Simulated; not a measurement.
**Tl2Se: what a guessed cell relaxes into**

Where does this trial cell of Tl2Se go when cell and atoms are let free?

Computed with an electronic-structure code (DFT PBE, scalar-relativistic, plane waves, PAW, unless a step's input says otherwise).

### 1 Starting point

Symmetry: P4/mmm, No. 123, tetragonal system. The conventional cell has a = 4.472 Å, b = 4.472 Å, c = 6.324 Å, α = 90.00°, β = 90.00°, γ = 90.00°. Tl (site symmetry 4/mmm) has 2 Se at 3.16 Å as nearest neighbours. Tl (site symmetry 4/mmm) is surrounded by 4 Se at 3.16 Å. Se (site symmetry 4/mmm) is surrounded by 6 Tl at 3.16 Å.

Structure file:

```cif
data_structure
_symmetry_space_group_name_H-M 'P 1'
_symmetry_Int_Tables_number 1
_cell_length_a 4.4717
_cell_length_b 4.4717
_cell_length_c 6.3240
_cell_angle_alpha 90.000
_cell_angle_beta 90.000
_cell_angle_gamma 90.000
_cell_volume 126.46
loop_
_atom_site_label
_atom_site_type_symbol
_atom_site_fract_x
_atom_site_fract_y
_atom_site_fract_z
_atom_site_occupancy
Tl1 Tl 0.00000 0.00000 0.00000 1
Tl2 Tl 0.50000 0.50000 0.50000 1
Se1 Se 0.00000 0.00000 0.50000 1
```

A structure generator made this guess: ordered vacancies on the anion sites of rock salt (P4/mmm, No. 123). The dimensions are guesses.

### 2 The guess as it stands, on a coarse mesh

Contents of input.yaml:

```yaml
crystal:
  lattice:
    - [4.47174328, 0.0, 0.0]
    - [0.0, 4.47174328, 0.0]
    - [0.0, 0.0, 6.324]
  atoms:
    - { symbol: Tl, position: [0.0, 0.0, 0.0] }
    - { symbol: Tl, position: [0.5, 0.5, 0.5] }
    - { symbol: Se, position: [0.0, 0.0, 0.5] }
basis:
  ecutwfc: 420
kpoints:
  mp_grid: { grid: [4, 4, 4] }
hamiltonian:
  xc: pbe
scf:
  occupations: { method: gaussian, width: 0.1 }
  lower_state_search: "off"
output:
  forces: true
  stress: true
  eigenvalues: true
```

Launch:

```console
> dft run input.yaml --threads 1 --pin off --max-ram 2048MiB --backend cpu --events-out ev --progress --plain --runs-dir out
```

The log of the run, cut to the lines that bear on the results:

```text
Warning: RAYON_NUM_THREADS=1 ignored (pool sized by the plan → 1); use --threads N
[...]
Pseudopotentials: kind: paw
Pseudopotential: Tl, paw, valence charge 13, recommended cutoff 420 eV (normal), Tl.paw
Pseudopotential: Se, paw, valence charge 16, recommended cutoff 420 eV (normal), Se.paw
Functional definition: PBE
[...]
Crystal: 3 atoms, lattice volume = 126.458 Å³
Basis set: ecut = 420 eV, 2477 PW (Γ), exchange–correlation on 60×60×90 points (8 copies of the dense FFT grid, shifted against one another)
Bands: 26, of which v1, the nominal top of the filled ones, is band 21 counted from 1 (20 counted from 0)
Symmetry: 16 space group operations
Space group: P4/mmm (ITA 123), of the structure as read, at distance tolerance 5.0e-5 Å
[...]
SCF iter   7: F=-28357.537206 eV  HF=-28357.537206 eV  |F-HF|=6.28e-8  |Δ(HF+E_count)|=   4.93e-8  Δρ=6.80e-6  dr2=8.49e-8  ethr=2.38e-10  ⟨swp⟩=5.9  Hψ=2013  notcnv=0
[...]
SCF converged after 7 iterations
Free energy (F): -28357.537206 eV
[...]
E sigma→0 (E₀):  -28357.527387 eV
Entropy (-TS):   -0.019637 eV (-6.546 meV/atom)
Fermi energy:    4.932791 eV
[...]
--- Forces (eV/Å), atoms counted from 1 ---
  atom   1  Tl    -0.00000000     0.00000000     0.00000000
  atom   2  Tl     0.00000000     0.00000000     0.00000000
  atom   3  Se     0.00000000     0.00000000     0.00000000
[...]
--- Stress (GPa, compression-positive) ---
       -0.704792       0.000000       0.000000
        0.000000      -0.704792       0.000000
        0.000000       0.000000      -0.393784
  P = ⅓ Tr σ = -0.6011 GPa (-6.011 kbar)
--- Band table (eV; the first three rows and the last of 18) ---
[... band rows left out ...]
[...]
```

Wall time 3 s (1 thread of Arm Neoverse V2, shared host); peak memory 0.36 GiB.

The probe gives pressure -0.6 GPa, largest force 0.00 eV/Å, gap on this mesh none (metal). The relaxation goes to the converged mesh at once.

(Part 1 of 3 ends here.)
